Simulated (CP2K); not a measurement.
# C2H7BO (SMILES CBOC) at GFN2-xTB

What is the vertical ionisation energy of C2H7BO at GFN2-xTB? 

The results are computed with CP2K 2026.2.

3 further runs of the same task are left out: 2 that didn't finish, 1 set aside as unsound or not needed.

### 1 The molecule

The species is C2H7BO (11 atoms), meant as a singlet with charge 0. As SMILES, `CBOC`. Geometry: relaxed at PBE0-D4/def2-TZVP. This is one conformer, not always the lowest.

Bond lengths: C1–B2 1.560 Å, B2–O3 1.348 Å, O3–C4 1.411 Å, C1–H5 1.091 Å, C1–H6 1.096 Å, C1–H7 1.096 Å, B2–H8 1.208 Å, C4–H9 1.092 Å, C4–H10 1.094 Å, C4–H11 1.092 Å. Some angles: C1–B2–O3 119.6°, B2–O3–C4 122.3°, C1–B2–H8 122.0°, O3–B2–H8 118.4°, B2–C1–H5 113.4°, B2–C1–H6 110.3°, B2–C1–H7 110.1°, O3–C4–H9 109.0°, O3–C4–H10 111.4°, O3–C4–H11 109.1°.

### 2 The energy at GFN2-xTB

The input, qs.inp:

```
&GLOBAL
  PROJECT_NAME qs
  RUN_TYPE ENERGY
  PRINT_LEVEL MEDIUM
&END GLOBAL

&FORCE_EVAL
  METHOD QUICKSTEP
  &DFT
    &QS
      METHOD XTB
      EPS_DEFAULT 1.0E-10
      &XTB
        GFN_TYPE TBLITE
        &TBLITE
          METHOD GFN2
        &END TBLITE
        CHECK_ATOMIC_CHARGES F
      &END XTB
    &END QS
    &POISSON
      PERIODIC NONE
      POISSON_SOLVER ANALYTIC
    &END POISSON
    &SCF
      SCF_GUESS ATOMIC
      EPS_SCF 1.0E-06
      MAX_SCF 150
      ADDED_MOS 8
      &DIAGONALIZATION
        ALGORITHM STANDARD
      &END DIAGONALIZATION
      &MIXING
        METHOD DIRECT_P_MIXING
        ALPHA 0.4
      &END MIXING
    &END SCF
    &PRINT
      &MOMENTS
        PERIODIC F
        REFERENCE COM
        MAX_MOMENT 1
      &END MOMENTS
      &MO ON
        ENERGIES T
        OCCUPATION_NUMBERS T
        NDIGITS 6
        &EACH
          QS_SCF 0
        &END EACH
        ADD_LAST NUMERIC
      &END MO
      &HIRSHFELD OFF
      &END HIRSHFELD
    &END PRINT
  &END DFT
  &SUBSYS
    &CELL
      ABC 20.8 20.3 18.7
      PERIODIC NONE
    &END CELL
    &COORD
      C     -1.306200     1.341700    -0.364700
      B     -0.434700     0.206700     0.257100
      O      0.626600    -0.267100    -0.425200
      C      1.454400    -1.289700     0.083900
      H     -0.966000     1.657000    -1.352600
      H     -2.351400     1.021300    -0.437600
      H     -1.315700     2.214600     0.297900
      H     -0.678700    -0.268200     1.340800
      H      1.446400    -2.133000    -0.610100
      H      1.113800    -1.626100     1.067400
      H      2.476800    -0.914200     0.163700
    &END COORD
    &TOPOLOGY
      &CENTER_COORDINATES
      &END CENTER_COORDINATES
    &END TOPOLOGY
  &END SUBSYS
&END FORCE_EVAL
```

Run with:

```
$ OMP_NUM_THREADS=1 cp2k.psmp -i qs.inp -o qs.out
```

Standard output:

```text
CP2K| version string:                                       CP2K version 2026.2
[...]
 GLOBAL| Method name                                                        CP2K
[...]
 GLOBAL| Run type                                                         ENERGY
[...]
                             - Atoms:                                         11
[...]
                             - Spherical basis functions:                     23
[...]
 Number of electrons:                                                         24
[...]
  *** SCF run converged in    14 steps ***
[...]
  Fermi energy:                                                -0.21911924234637
[...]
 TB_DIPOLE| Moment [Debye]          0.50888329      -0.63403612       0.32882622
 TB_DIPOLE| Derivative [a.u.]       0.00000000       0.00000000       0.00000000
[...]
 ENERGY| Total FORCE_EVAL ( QS ) energy [hartree]            -13.179902934203398
[...]
```

It took 0.46 s on 1 thread of Arm Neoverse N1, shared host; peak memory 0.25 GiB.

### 3 The doublet cation

The input, gas.inp:

```
&GLOBAL
  PROJECT_NAME gas
  RUN_TYPE ENERGY
  PRINT_LEVEL MEDIUM
&END GLOBAL
&FORCE_EVAL
  METHOD Quickstep
  &DFT
    CHARGE 1
    MULTIPLICITY 2
    SPIN_POLARIZED T
    &QS
      METHOD XTB
      EPS_DEFAULT 1.0E-10
      &XTB
        GFN_TYPE TBLITE
        &TBLITE
          METHOD GFN2
        &END TBLITE
        CHECK_ATOMIC_CHARGES F
      &END XTB
    &END QS
    &POISSON
      PERIODIC NONE
      POISSON_SOLVER ANALYTIC
    &END POISSON
    &SCF
      SCF_GUESS ATOMIC
      EPS_SCF 1.0E-06
      MAX_SCF 150
      ADDED_MOS 8
      &DIAGONALIZATION
        ALGORITHM STANDARD
      &END DIAGONALIZATION
      &MIXING
        METHOD DIRECT_P_MIXING
        ALPHA 0.4
      &END MIXING
      &SMEAR ON
        METHOD FERMI_DIRAC
        ELECTRONIC_TEMPERATURE [K] 300
        FIXED_MAGNETIC_MOMENT 1.0
      &END SMEAR
    &END SCF
    &PRINT
      &MOMENTS
        PERIODIC F
        REFERENCE COM
        MAX_MOMENT 1
      &END MOMENTS
      &MO ON
        ENERGIES T
        OCCUPATION_NUMBERS T
        NDIGITS 6
        &EACH
          QS_SCF 0
        &END EACH
        ADD_LAST NUMERIC
      &END MO
      &HIRSHFELD OFF
      &END HIRSHFELD
    &END PRINT
  &END DFT
  &SUBSYS
    &CELL
      ABC 20.8 20.3 18.7
      PERIODIC NONE
    &END CELL
    &COORD
      C     -1.306200     1.341700    -0.364700
      B     -0.434700     0.206700     0.257100
      O      0.626600    -0.267100    -0.425200
      C      1.454400    -1.289700     0.083900
      H     -0.966000     1.657000    -1.352600
      H     -2.351400     1.021300    -0.437600
      H     -1.315700     2.214600     0.297900
      H     -0.678700    -0.268200     1.340800
      H      1.446400    -2.133000    -0.610100
      H      1.113800    -1.626100     1.067400
      H      2.476800    -0.914200     0.163700
    &END COORD
    &TOPOLOGY
      &CENTER_COORDINATES
      &END CENTER_COORDINATES
    &END TOPOLOGY
  &END SUBSYS
&END FORCE_EVAL
```

Run with:

```
$ OMP_NUM_THREADS=1 cp2k.psmp gas.inp > gas.out
```

Standard output:

```text
CP2K| version string:                                       CP2K version 2026.2
[...]
 GLOBAL| Method name                                                        CP2K
[...]
 GLOBAL| Run type                                                         ENERGY
[...]
                             - Atoms:                                         11
[...]
                             - Spherical basis functions:                     23
[...]
 Number of electrons:                                                         12
[...]
  *** SCF run converged in    26 steps ***
[...]
  Fermi energy:                                                -0.55795596260111
[...]
 TB_DIPOLE| Moment [Debye]         -1.44451815       0.23476902       1.59095799
 TB_DIPOLE| Derivative [a.u.]       0.00000000       0.00000000       0.00000000
[...]
 ENERGY| Total FORCE_EVAL ( QS ) energy [hartree]            -12.659027571595516
[...]
```

Run time: 0.56 s. Hardware: 1 thread of Arm Neoverse N1, shared host; peak memory 0.25 GiB.

### 4 What came out

Level: GFN2-xTB.

| quantity | value |
| --- | --- |
| singlet C2H7BO: total energy | -13.17990 Eh |
| singlet C2H7BO: dipole moment (from atomic charges alone) | 0.88 D |
| singlet C2H7BO: HOMO energy | -10.97 eV |
| singlet C2H7BO: LUMO energy | -5.07 eV |
| singlet C2H7BO: HOMO–LUMO gap | 5.90 eV |
| singlet C2H7BO: dispersion energy | -10.67 kJ/mol |
| doublet cation: total energy | -12.65903 Eh |
| doublet cation: HOMO energy (highest over α and β) | -17.49 eV |
| doublet cation: LUMO energy (lowest over α and β) | -17.30 eV |
| doublet cation: dispersion energy | -7.80 kJ/mol |
| vertical ionisation energy (to the doublet cation) | 14.174 eV |

In words: Removing an electron at fixed nuclei costs 14.17 eV (1368 kJ/mol). No empirical shift is applied, and without it xTB methods put this difference several eV too high. The dipole (singlet C2H7BO) comes from point charges on the atoms alone, without atomic dipoles, so it is partial.
